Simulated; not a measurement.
# Cu2B4Pd: from a guess to a relaxed structure, part 2 of 3

Where does this trial cell of Cu2B4Pd go when cell and atoms are let free?

DFT PBE, scalar-relativistic, plane waves, PAW. Earlier steps stand in the parts before.

**3. Rough relaxation on the coarse mesh**

input.yaml

```yaml
crystal:
  lattice:
    - [4.82820057, 0.0, 0.0]
    - [-2.41410028, 4.18134435, 0.0]
    - [0.0, 0.0, 3.06490078]
  atoms:
    - { symbol: Cu, position: [0.33333333, 0.66666667, 0.0] }
    - { symbol: Cu, position: [0.66666667, 0.33333333, 0.0] }
    - { symbol: B, position: [0.5, 0.0, 0.0] }
    - { symbol: B, position: [0.0, 0.5, 0.0] }
    - { symbol: B, position: [0.5, 0.5, 0.0] }
    - { symbol: B, position: [0.0, 0.0, 0.5] }
    - { symbol: Pd, position: [0.0, 0.0, 0.0] }
basis:
  ecutwfc: 420
kpoints:
  mp_grid: { grid: [6, 6, 6] }
hamiltonian:
  xc: pbe
scf:
  occupations: { method: gaussian, width: 0.1 }
  lower_state_search: "off"
output:
  forces: true
  stress: true
  eigenvalues: true
relax:
  adjacent_minimum: "off"
  f_tol: 0.04
  max_steps: 70
  cell: { stress_tol: 0.4 }
```

The run is started by

```
$ dft run input.yaml --threads 1 --pin off --max-ram 2560MiB --backend cpu --events-out ev --progress --plain --runs-dir out
```

What it wrote:

```text
Warning: RAYON_NUM_THREADS=1 ignored (pool sized by the plan → 1); use --threads N
Engine: dft, aarch64-unknown-linux-gnu
Pseudopotentials: kind: paw
Pseudopotential: Cu, paw, valence charge 19, recommended cutoff 420 eV (normal), Cu.paw
Pseudopotential: B, paw, valence charge 3, recommended cutoff 420 eV (normal), B.paw
Pseudopotential: Pd, paw, valence charge 18, recommended cutoff 420 eV (normal), Pd.paw
Functional definition: PBE
  parameter kappa = 0.804
  parameter beta = 0.06672455060314922
  exchange = pbe_x(kappa = kappa, mu = beta*pi^2/3)
  correlation = pbe_c(beta = beta)
Crystal: 7 atoms, lattice volume = 61.875 Å³
Basis set: ecut = 420 eV, 1199 PW (Γ), exchange–correlation on 72×72×48 points (8 copies of the dense FFT grid, shifted against one another)
Bands: 41, of which v1, the nominal top of the filled ones, is band 34 counted from 1 (33 counted from 0)
Symmetry: 24 space group operations
Space group: P6/mmm (ITA 191), of the structure as read, at distance tolerance 4.0e-5 Å
k-points: 28 of 216
Non-local potential: Cu, projectors of the file, l = 0: 3, l = 1: 2, l = 2: 3, l = 3: 1
Non-local potential: B, projectors of the file, l = 0: 2, l = 1: 2, l = 2: 1
Non-local potential: Pd, projectors of the file, l = 0: 2, l = 1: 2, l = 2: 2, l = 3: 1
PAW form: soft (Blöchl's): semilocal exchange-correlation on the pseudo side does not see the compensation charge
PAW one-centre angular grid: Cu, 590 points (default); XC on 64 Gauss nodes
PAW one-centre angular grid: B, 110 points (default); XC on 64 Gauss nodes
PAW one-centre angular grid: Pd, 590 points (default); XC on 64 Gauss nodes
Initial density: superposition of atomic densities (neutral atoms: chi_scale 0, normalization atom), corrected by the library's trained network
Initial wavefunctions: pseudopotential atomic-orbital guess
Functional: x = pbe(κ = 0.804, μ = 0.2195149727645171), c = pbe(β = 0.06672455060314922)
SCF iter   1: F=—  HF=-20803.410189 eV  |F-HF|=—  |Δ(HF+E_count)|=         —  Δρ=3.81e-2  dr2=1.19e0  ethr=1.77e-3  ⟨swp⟩=5.9  Hψ=4525  notcnv=0
preconditioner: auto → Kerker (q_TF=auto, 2.772 Å⁻¹)  [metal: Δε(μ)=0.037 eV  Ē_g=10.772 eV  σ=0.100 eV  W_gap=0.20  n_scr=26 (ndim 8)  ℏωp=31.3 eV  f_vac=0.000  D(μ)=2.81/eV (n_scr^D=26)]
SCF iter   2: F=—  HF=-20803.242516 eV  |F-HF|=—  |Δ(HF+E_count)|=   1.68e-1  Δρ=2.04e-2  dr2=2.02e-1  ethr=1.75e-3  ⟨swp⟩=2.4  Hψ=2033  notcnv=0  defer=50
SCF iter   3: F=—  HF=-20803.222262 eV  |F-HF|=—  |Δ(HF+E_count)|=   2.03e-2  Δρ=1.91e-2  dr2=1.90e-1  ethr=2.98e-4  ⟨swp⟩=2.0  Hψ=2078  notcnv=0  defer=50
SCF iter   4: F=—  HF=-20803.178460 eV  |F-HF|=—  |Δ(HF+E_count)|=   4.38e-2  Δρ=4.76e-3  dr2=9.86e-3  ethr=2.79e-4  ⟨swp⟩=2.1  Hψ=2055  notcnv=0  defer=49
SCF iter   5: F=—  HF=-20803.177853 eV  |F-HF|=—  |Δ(HF+E_count)|=   6.07e-4  Δρ=2.01e-3  dr2=1.62e-3  ethr=1.45e-5  ⟨swp⟩=2.0  Hψ=1710  notcnv=0  defer=49
SCF iter   6: F=—  HF=-20803.178016 eV  |F-HF|=—  |Δ(HF+E_count)|=   1.64e-4  Δρ=9.53e-4  dr2=3.43e-4  ethr=2.38e-6  ⟨swp⟩=2.0  Hψ=1772  notcnv=0  defer=49
SCF iter   7: F=—  HF=-20803.177967 eV  |F-HF|=—  |Δ(HF+E_count)|=   4.92e-5  Δρ=1.85e-4  dr2=1.20e-5  ethr=5.05e-7  ⟨swp⟩=2.0  Hψ=1621  notcnv=0  defer=49
SCF iter   8: F=—  HF=-20803.177993 eV  |F-HF|=—  |Δ(HF+E_count)|=   2.56e-5  Δρ=1.05e-4  dr2=5.64e-6  ethr=1.77e-8  ⟨swp⟩=2.0  Hψ=1676  notcnv=0  defer=49
SCF iter   9: F=—  HF=-20803.177993 eV  |F-HF|=—  |Δ(HF+E_count)|=   5.32e-8  Δρ=1.96e-5  dr2=1.45e-7  ethr=8.30e-9  ⟨swp⟩=2.0  Hψ=1667  notcnv=0  defer=49
SCF iter  10: F=-20803.177993 eV  HF=-20803.177993 eV  |F-HF|=9.49e-9  |Δ(HF+E_count)|=   5.57e-8  Δρ=6.53e-6  dr2=1.77e-8  ethr=1.47e-10  ⟨swp⟩=9.4  Hψ=4590  notcnv=0
SCF 1 converged in 10 iterations: F = -20803.177993 eV  dr2 = 1.77e-8
relax step   1: F+E_penalty+E_count = -20803.17799272 eV  Δ(F+E_penalty+E_count) = +0.000e0 eV  max|allowed force component| = 1.745e-16 eV/Å  Δτ_max = 0.0000 Å  P = +237.076 GPa  Ω = 61.875 Å³  (10 SCF iters, dr2 threshold 1.00e-7 eV, accepted)
Crystal: 7 atoms, lattice volume = 70.717 Å³
Basis set: ecut = 420 eV, 1361 PW (Γ), exchange–correlation on 72×72×48 points (8 copies of the dense FFT grid, shifted against one another)
Initial density: handed on by an earlier stage of this run
Initial wavefunctions: those handed on with the density
iter 1 solved again at ethr=1.90e-3 eV; its pass at ethr=3.10e-3 eV (dr2=1.29e0 eV) is discarded
SCF iter   1: F=—  HF=-20814.288312 eV  |F-HF|=—  |Δ(HF+E_count)|=         —  Δρ=3.62e-2  dr2=1.31e0  ethr=1.90e-3  ⟨swp⟩=1.0  Hψ=5735  notcnv=0
preconditioner: auto → Kerker (q_TF=auto, 2.711 Å⁻¹)  [metal: Δε(μ)=0.063 eV  Ē_g=9.828 eV  σ=0.100 eV  W_gap=0.33  n_scr=26 (ndim 8)  ℏωp=29.3 eV  f_vac=0.000  D(μ)=2.65/eV (n_scr^D=26)]
SCF iter   2: F=—  HF=-20814.032060 eV  |F-HF|=—  |Δ(HF+E_count)|=   2.56e-1  Δρ=1.99e-2  dr2=2.28e-1  ethr=1.90e-3  ⟨swp⟩=2.2  Hψ=1933  notcnv=0
SCF iter   3: F=—  HF=-20814.010412 eV  |F-HF|=—  |Δ(HF+E_count)|=   2.16e-2  Δρ=1.13e-2  dr2=7.48e-2  ethr=3.36e-4  ⟨swp⟩=2.0  Hψ=2095  notcnv=0  defer=40
SCF iter   4: F=—  HF=-20813.992332 eV  |F-HF|=—  |Δ(HF+E_count)|=   1.81e-2  Δρ=7.59e-3  dr2=2.51e-2  ethr=1.10e-4  ⟨swp⟩=2.0  Hψ=1856  notcnv=0  defer=40
SCF iter   5: F=—  HF=-20813.989908 eV  |F-HF|=—  |Δ(HF+E_count)|=   2.42e-3  Δρ=2.67e-3  dr2=3.76e-3  ethr=3.68e-5  ⟨swp⟩=2.3  Hψ=1741  notcnv=0  defer=42
SCF iter   6: F=—  HF=-20813.989091 eV  |F-HF|=—  |Δ(HF+E_count)|=   8.17e-4  Δρ=4.18e-4  dr2=1.18e-4  ethr=5.53e-6  ⟨swp⟩=2.1  Hψ=1632  notcnv=0  defer=42
SCF iter   7: F=—  HF=-20813.989199 eV  |F-HF|=—  |Δ(HF+E_count)|=   1.09e-4  Δρ=3.31e-4  dr2=5.50e-5  ethr=1.73e-7  ⟨swp⟩=2.0  Hψ=1736  notcnv=0  defer=42
SCF iter   8: F=—  HF=-20813.989194 eV  |F-HF|=—  |Δ(HF+E_count)|=   4.87e-6  Δρ=7.34e-5  dr2=3.24e-6  ethr=8.09e-8  ⟨swp⟩=2.0  Hψ=1557  notcnv=0  defer=42
SCF iter   9: F=-20813.989195 eV  HF=-20813.989195 eV  |F-HF|=1.97e-7  |Δ(HF+E_count)|=   5.52e-7  Δρ=2.38e-5  dr2=4.90e-7  ethr=1.03e-9  ⟨swp⟩=9.5  Hψ=5004  notcnv=0
SCF 2 converged in 9 iterations: F = -20813.989195 eV  dr2 = 4.90e-7
relax step   2: F+E_penalty+E_count = -20813.98919453 eV  Δ(F+E_penalty+E_count) = -1.081e1 eV  max|allowed force component| = 8.261e-17 eV/Å  Δτ_max = 0.0000 Å  P = +153.832 GPa  Ω = 70.717 Å³  energy of the carried Pulay correction = -1.670e-2 eV  (9 SCF iters, dr2 threshold 7.00e-7 eV, accepted)
Crystal: 7 atoms, lattice volume = 80.021 Å³
Basis set: ecut = 420 eV, 1553 PW (Γ), exchange–correlation on 72×72×48 points (8 copies of the dense FFT grid, shifted against one another)
iter 1 solved again at ethr=2.00e-3 eV; its pass at ethr=3.10e-3 eV (dr2=1.36e0 eV) is discarded
SCF iter   1: F=—  HF=-20821.699942 eV  |F-HF|=—  |Δ(HF+E_count)|=         —  Δρ=3.66e-2  dr2=1.37e0  ethr=2.00e-3  ⟨swp⟩=1.0  Hψ=5954  notcnv=0
preconditioner: auto → Kerker (q_TF=auto, 2.655 Å⁻¹)  [metal: Δε(μ)=0.047 eV  Ē_g=8.956 eV  σ=0.100 eV  W_gap=0.25  n_scr=26 (ndim 8)  ℏωp=27.5 eV  f_vac=0.000  D(μ)=2.74/eV (n_scr^D=26)]
SCF iter   2: F=—  HF=-20821.444737 eV  |F-HF|=—  |Δ(HF+E_count)|=   2.55e-1  Δρ=2.09e-2  dr2=2.51e-1  ethr=2.00e-3  ⟨swp⟩=2.8  Hψ=1960  notcnv=0
SCF iter   3: F=—  HF=-20821.402833 eV  |F-HF|=—  |Δ(HF+E_count)|=   4.19e-2  Δρ=1.16e-2  dr2=9.91e-2  ethr=3.69e-4  ⟨swp⟩=2.1  Hψ=2101  notcnv=0  defer=39
SCF iter   4: F=—  HF=-20821.382133 eV  |F-HF|=—  |Δ(HF+E_count)|=   2.07e-2  Δρ=5.70e-3  dr2=1.63e-2  ethr=1.46e-4  ⟨swp⟩=2.0  Hψ=1839  notcnv=0  defer=39
SCF iter   5: F=—  HF=-20821.382057 eV  |F-HF|=—  |Δ(HF+E_count)|=   7.56e-5  Δρ=2.54e-3  dr2=3.76e-3  ethr=2.40e-5  ⟨swp⟩=2.4  Hψ=1869  notcnv=0  defer=40
SCF iter   6: F=—  HF=-20821.381341 eV  |F-HF|=—  |Δ(HF+E_count)|=   7.17e-4  Δρ=3.44e-4  dr2=9.03e-5  ethr=5.52e-6  ⟨swp⟩=2.3  Hψ=1724  notcnv=0  defer=42
SCF iter   7: F=—  HF=-20821.381433 eV  |F-HF|=—  |Δ(HF+E_count)|=   9.24e-5  Δρ=2.92e-4  dr2=5.05e-5  ethr=1.33e-7  ⟨swp⟩=2.0  Hψ=1852  notcnv=0  defer=43
SCF iter   8: F=—  HF=-20821.381430 eV  |F-HF|=—  |Δ(HF+E_count)|=   3.28e-6  Δρ=6.23e-5  dr2=2.99e-6  ethr=7.43e-8  ⟨swp⟩=2.0  Hψ=1568  notcnv=0  defer=43
SCF iter   9: F=-20821.381430 eV  HF=-20821.381430 eV  |F-HF|=1.88e-7  |Δ(HF+E_count)|=   4.95e-7  Δρ=2.19e-5  dr2=4.54e-7  ethr=1.03e-9  ⟨swp⟩=9.2  Hψ=5085  notcnv=0
SCF 3 converged in 9 iterations: F = -20821.381430 eV  dr2 = 4.54e-7
relax step   3: F+E_penalty+E_count = -20821.38142993 eV  Δ(F+E_penalty+E_count) = -7.392e0 eV  max|allowed force component| = 3.205e-17 eV/Å  Δτ_max = 0.0000 Å  P = +97.728 GPa  Ω = 80.021 Å³  energy of the carried Pulay correction = -3.197e-2 eV  (9 SCF iters, dr2 threshold 7.00e-7 eV, accepted)
[... from here on, the SCF cycles and remarks between the steps are left out ...]
relax step   4: F+E_penalty+E_count = -20826.30495218 eV  Δ(F+E_penalty+E_count) = -4.924e0 eV  max|allowed force component| = 3.701e-17 eV/Å  Δτ_max = 0.0000 Å  P = +56.959 GPa  Ω = 90.172 Å³  energy of the carried Pulay correction = -4.652e-2 eV  (9 SCF iters, dr2 threshold 7.00e-7 eV, accepted)
relax step   5: F+E_penalty+E_count = -20829.10374047 eV  Δ(F+E_penalty+E_count) = -2.799e0 eV  max|allowed force component| = 4.097e-17 eV/Å  Δτ_max = 0.0000 Å  P = +24.080 GPa  Ω = 101.243 Å³  energy of the carried Pulay correction = -6.039e-2 eV  (8 SCF iters, dr2 threshold 7.00e-7 eV, accepted)
relax step   6: F+E_penalty+E_count = -20829.80674892 eV  Δ(F+E_penalty+E_count) = -7.030e-1 eV  max|allowed force component| = 5.089e-17 eV/Å  Δτ_max = 0.0000 Å  P = -0.976 GPa  Ω = 111.242 Å³  energy of the carried Pulay correction = -7.147e-2 eV  (8 SCF iters, dr2 threshold 7.00e-7 eV, accepted)
relax step   7: F+E_penalty+E_count = -20829.80846809 eV  Δ(F+E_penalty+E_count) = -1.719e-3 eV  max|allowed force component| = 3.469e-17 eV/Å  Δτ_max = 0.0000 Å  P = +0.042 GPa  Ω = 110.818 Å³  energy of the carried Pulay correction = -7.103e-2 eV  (6 SCF iters, dr2 threshold 7.00e-7 eV, accepted)
relax step   8: F+E_penalty+E_count = -20831.80508067 eV  Δ(F+E_penalty+E_count) = -1.997e0 eV  max|allowed force component| = 3.874e-17 eV/Å  Δτ_max = 0.0000 Å  P = +22.385 GPa  Ω = 110.818 Å³  stress off target by 2.45e1 GPa  SCF on the basis re-selected at this cell (its energy is not comparable with the rows above)  (9 SCF iters)
relax step   9: F+E_penalty+E_count = -20832.81040639 eV  Δ(F+E_penalty+E_count) = -1.005e0 eV  max|allowed force component| = 2.577e-17 eV/Å  Δτ_max = 0.0000 Å  P = +12.518 GPa  Ω = 120.277 Å³  energy of the carried Pulay correction = -8.315e-3 eV  (8 SCF iters, dr2 threshold 7.00e-7 eV, accepted)
relax step  10: F+E_penalty+E_count = -20833.44305657 eV  Δ(F+E_penalty+E_count) = -6.327e-1 eV  max|allowed force component| = 2.974e-17 eV/Å  Δτ_max = 0.0000 Å  P = +2.592 GPa  Ω = 134.869 Å³  energy of the carried Pulay correction = -2.699e-2 eV  (8 SCF iters, dr2 threshold 7.00e-7 eV, accepted)
relax step  11: F+E_penalty+E_count = -20833.47846333 eV  Δ(F+E_penalty+E_count) = -3.541e-2 eV  max|allowed force component| = 2.247e-17 eV/Å  Δτ_max = 0.0000 Å  P = +0.389 GPa  Ω = 139.259 Å³  energy of the carried Pulay correction = -3.202e-2 eV  (7 SCF iters, dr2 threshold 7.00e-7 eV, accepted)
relax step  12: F+E_penalty+E_count = -20833.47863785 eV  Δ(F+E_penalty+E_count) = -1.745e-4 eV  max|allowed force component| = 2.067e-17 eV/Å  Δτ_max = 0.0000 Å  P = +0.000 GPa  Ω = 140.067 Å³  energy of the carried Pulay correction = -3.292e-2 eV  (6 SCF iters, dr2 threshold 5.77e-7 eV, accepted)
relax step  13: F+E_penalty+E_count = -20833.53281497 eV  Δ(F+E_penalty+E_count) = -5.418e-2 eV  max|allowed force component| = 2.100e-17 eV/Å  Δτ_max = 0.0000 Å  P = +0.579 GPa  Ω = 140.067 Å³  stress off target by 5.89e-1 GPa  SCF on the basis re-selected at this cell (its energy is not comparable with the rows above)  (8 SCF iters)
relax step  14: F+E_penalty+E_count = -20833.53488934 eV  Δ(F+E_penalty+E_count) = -2.074e-3 eV  max|allowed force component| = 1.023e-17 eV/Å  Δτ_max = 0.0000 Å  P = +0.090 GPa  Ω = 141.345 Å³  energy of the carried Pulay correction = -5.679e-4 eV  (6 SCF iters, dr2 threshold 7.00e-7 eV, accepted)
iter 1 solved again at ethr=3.55e-8 eV; its pass at ethr=3.10e-3 eV (dr2=2.42e-5 eV) is discarded
SCF iter   1: F=—  HF=-20833.534464 eV  |F-HF|=—  |Δ(HF+E_count)|=         —  Δρ=1.42e-4  dr2=1.20e-6  ethr=3.55e-8  ⟨swp⟩=3.8  Hψ=7927  notcnv=0
preconditioner: auto → LDOS  [metal: Δε(μ)=0.011 eV  Ē_g=5.606 eV  σ=0.100 eV  W_gap=0.06  n_scr=32 (ndim 8)  ℏωp=20.7 eV  f_vac=0.111  D(μ)=3.93/eV (n_scr^D=26)  β→1.0]
SCF iter   2: F=—  HF=-20833.535429 eV  |F-HF|=—  |Δ(HF+E_count)|=   9.65e-4  Δρ=4.67e-5  dr2=1.78e-6  ethr=1.76e-9  ⟨swp⟩=2.0  Hψ=1928  notcnv=0
SCF iter   3: F=—  HF=-20833.535429 eV  |F-HF|=—  |Δ(HF+E_count)|=   5.64e-8  Δρ=4.45e-5  dr2=1.75e-6  ethr=1.76e-9  ⟨swp⟩=2.0  Hψ=2096  notcnv=0
SCF iter   4: F=—  HF=-20833.535429 eV  |F-HF|=—  |Δ(HF+E_count)|=   2.86e-7  Δρ=1.75e-5  dr2=2.68e-7  ethr=1.76e-9  ⟨swp⟩=2.0  Hψ=1464  notcnv=0
SCF iter   5: F=—  HF=-20833.535429 eV  |F-HF|=—  |Δ(HF+E_count)|=   2.94e-8  Δρ=3.65e-6  dr2=1.50e-8  ethr=3.95e-10  ⟨swp⟩=2.0  Hψ=1489  notcnv=0
SCF iter   6: F=-20833.535429 eV  HF=-20833.535429 eV  |F-HF|=1.86e-10  |Δ(HF+E_count)|=   2.23e-9  Δρ=4.91e-7  dr2=4.23e-10  ethr=6.59e-12  ⟨swp⟩=3.2  Hψ=4641  notcnv=0
SCF 15 converged in 6 iterations: F = -20833.535429 eV  dr2 = 4.23e-10
relax step  15: F+E_penalty+E_count = -20833.53542879 eV  Δ(F+E_penalty+E_count) = -5.394e-4 eV  max|allowed force component| = 2.776e-17 eV/Å  Δτ_max = 0.0000 Å  P = +0.087 GPa  Ω = 141.345 Å³  stress off target by 9.09e-2 GPa  SCF on the basis re-selected at this cell (its energy is not comparable with the rows above)  (6 SCF iters)
basis re-selected at this cell: Δ(F+E_penalty+E_count) = -5.394e-4 eV, ΔP = -0.003 GPa vs the last step (what re-selecting the basis moved, of the pressure what is left beyond the Pulay correction that the steps carried, after the strain that the cell walked since its last selection, with what the two solves' SCF thresholds leave and, on support functions, any second-order correction that the steps lacked; it is no measure of the basis error at this ecutwfc). This SCF's stress stands 9.09e-2 GPa from its target on what of the cell is left free (relax.cell.stress_tol is 4.00e-1 GPa) and its largest allowed force component is 2.78e-17 eV/Å (relax.f_tol is 4.00e-2 eV/Å): within both
SCF converged after 6 iterations
Free energy (F): -20833.535429 eV
Harris-Foulkes:  -20833.535429 eV  (|F-HF|=1.86e-10)
Internal energy: -20833.515769 eV  (E = F + TS)
E sigma→0 (E₀):  -20833.525599 eV
Entropy (-TS):   -0.019660 eV (-2.809 meV/atom)
Fermi energy:    4.612078 eV
--- Per-component energies (eV) ---
  E_band       = -1645.023529
  E_kinetic    = 1263.422227
  E_local      = -15791.253610  (includes V_loc(G=0)·N_el)
  E_nonlocal   = 1030.018820
  E_hartree    = 6815.155310
  E_xc         = -461.896251
  E_vxc        = -575.610179  (∫ρ·V_xc dr)
  E_paw        = -7367.107027  (= ΣΔE_a)
  E_vpaw       = -1201.911773  (= ΣTr[D̂ρ^β])
  E_aug_tail   = 0.000791  (compensation charges beyond the density's cutoff)
  E_ewald      = -6321.856029
  E_smearing   = -0.019660  (= −TS)
  E_closure    = -0.000000  (closes the sum)
  Σ components = -20833.535429   (vs F -20833.535429, Δ=0.00e0)
--- Forces (eV/Å), atoms counted from 1 ---
  atom   1  Cu    -0.00000000     0.00000000    -0.00000000
  atom   2  Cu     0.00000000     0.00000000     0.00000000
  atom   3  B      0.00000000     0.00000000     0.00000000
  atom   4  B      0.00000000     0.00000000     0.00000000
  atom   5  B      0.00000000     0.00000000     0.00000000
  atom   6  B     -0.00000000    -0.00000000     0.00000000
  atom   7  Pd     0.00000000     0.00000000     0.00000000
  max |Σ_I F_I| component: 2.83e-29 eV/Å
--- Stress (GPa, compression-positive) ---
        0.090859      -0.000000      -0.000000
       -0.000000       0.090859      -0.000000
       -0.000000      -0.000000       0.080687
  P = ⅓ Tr σ = 0.0875 GPa (0.875 kbar)
--- Band table (eV; the first three rows and the last of 28) ---
  k-point 0: bands = ["-109.3302", "-109.3301", "-80.1965", "-66.8474", "-66.8474", "-66.8469", "-66.8469", "-66.2991", "-66.2990", "-46.5424", "-45.6424", "-45.6424", "-3.9644", "-3.0712", "-1.6881", "-1.6881", "-0.4585", "-0.4585", "-0.4148", "0.6520", "0.6520", "0.9523", "0.9523", "1.0811", "1.3354", "1.3354", "1.5341", "1.5341", "1.6409", "2.6354", "2.6354", "2.7245", "2.7245", "3.0987", "4.7669", "5.8409", "5.8409", "5.8687", "7.4672", "7.8080", "7.8080"]
  k-point 1: bands = ["-109.3302", "-109.3301", "-80.1966", "-66.8474", "-66.8474", "-66.8469", "-66.8469", "-66.2991", "-66.2991", "-46.5417", "-45.6423", "-45.6423", "-3.7712", "-2.9053", "-1.6423", "-1.6423", "-0.4532", "-0.4532", "-0.3934", "0.6129", "0.6129", "0.9174", "0.9174", "1.1250", "1.1853", "1.1853", "1.3815", "1.3815", "1.7761", "2.4072", "2.7438", "2.7438", "2.9399", "2.9399", "4.3563", "5.3418", "6.2257", "6.2257", "7.3666", "7.3666", "7.5084"]
  k-point 2: bands = ["-109.3302", "-109.3301", "-80.1967", "-66.8474", "-66.8474", "-66.8469", "-66.8469", "-66.2992", "-66.2991", "-46.5402", "-45.6421", "-45.6421", "-3.3841", "-2.3053", "-1.5458", "-1.5458", "-0.4415", "-0.4415", "-0.3538", "0.5377", "0.5377", "0.6166", "0.6352", "0.6352", "0.9607", "0.9607", "1.3985", "1.4720", "1.4720", "2.0985", "2.7884", "2.7884", "3.3250", "3.3250", "3.6429", "4.7702", "6.6216", "6.6216", "7.0749", "7.0749", "7.5935"]
  k-point 27: bands = ["-109.3302", "-109.3302", "-80.1967", "-66.8474", "-66.8472", "-66.8472", "-66.8469", "-66.2992", "-66.2992", "-46.5395", "-45.6420", "-45.6420", "-2.4757", "-2.4757", "-1.5034", "-1.3402", "-0.7243", "-0.3279", "-0.3279", "-0.2271", "0.3332", "0.3332", "0.5338", "0.6055", "0.7779", "0.7779", "0.9246", "1.4936", "1.4936", "2.1278", "2.1278", "3.7966", "3.7966", "4.1410", "4.1410", "4.3867", "5.9196", "6.3551", "7.4889", "7.4889", "8.0592"]
--- Relaxed structure (12 steps of the walk, 12 accepted, 3 SCFs on fresh bases) ---
  F+E_penalty+E_count = -20833.53542879 eV   max|allowed force component| = 2.776e-17 eV/Å   (the final SCF, on the basis selected at the relaxed cell)
  cell:  # Å, volume = 141.3446 Å³
    - [6.459947484725836, -3.862363001259978e-9, -3.2365478576713866e-32]
    - [-3.2299737390180137, 5.594478630817141, 1.8083032603933221e-32]
    - [-1.775952370473921e-32, 1.977425958720963e-33, 3.911024103873466]
  atoms:
    - { symbol: Cu, position: [0.3333333333333335, 0.6666666666666667, 3.955514156755135e-33] }
    - { symbol: Cu, position: [0.6666666666666667, 0.33333333333333337, -4.1257463255597356e-33] }
    - { symbol: B, position: [0.49999999999999994, 1.4199738463311024e-66, 1.2037364391431948e-34] }
    - { symbol: B, position: [5.551115123125783e-17, 0.49999999999999994, 8.048933752104709e-36] }
    - { symbol: B, position: [0.5000000000000001, 0.5, 1.982652105167515e-34] }
    - { symbol: B, position: [-1.142699528840969e-34, -4.0268286462268033e-35, 0.5000000000000001] }
    - { symbol: Pd, position: [2.6155936043845527e-36, 4.807347976715252e-35, -6.741214449402162e-35] }
```

Run time: 1.8 min. Hardware: 1 thread of Arm Neoverse V2, shared host; peak memory 0.47 GiB.

Relaxation path:

```
step  E - E(step 1) (eV/cell)  largest force component (eV/Å)  pressure (GPa)  volume (Å³)
   1                   0.0000                          0.0000          237.08        61.88
   2                 -10.8112                          0.0000          153.83        70.72
   3                 -18.2034                          0.0000           97.73        80.02
   4                 -23.1270                          0.0000           56.96        90.17
   5                 -25.9257                          0.0000           24.08       101.24
   6                 -26.6288                          0.0000           -0.98       111.24
   7                 -26.6305                          0.0000            0.04       110.82
   8                 -28.6271                          0.0000           22.39       110.82
   9                 -29.6324                          0.0000           12.52       120.28
  10                 -30.2651                          0.0000            2.59       134.87
  11                 -30.3005                          0.0000            0.39       139.26
  12                 -30.3006                          0.0000            0.00       140.07
  13                 -30.3548                          0.0000            0.58       140.07
  14                 -30.3569                          0.0000            0.09       141.34
  15                 -30.3574                          0.0000            0.09       141.34
```

Step 1 is the start. Steps 8, 13, 15 each repeat the geometry before them on a plane-wave basis chosen anew, so the energy can jump there without any move.

|  | before | after | change |
| --- | --- | --- | --- |
| a (Å) | 4.828 | 6.460 | +33.8 % |
| b (Å) | 4.828 | 6.460 | +33.8 % |
| c (Å) | 3.065 | 3.911 | +27.6 % |
| volume (Å³/atom) | 8.84 | 20.19 | +128.4 % |
| shortest distance (Å) | 1.394 | 1.865 | +33.8 % |
| space group (0.01 Å) | P6/mmm | P6/mmm | same |

Forces and stress were held to the start's 24 operations: a distortion of lower symmetry was not tested.

(Part 2 of 3 ends here.)
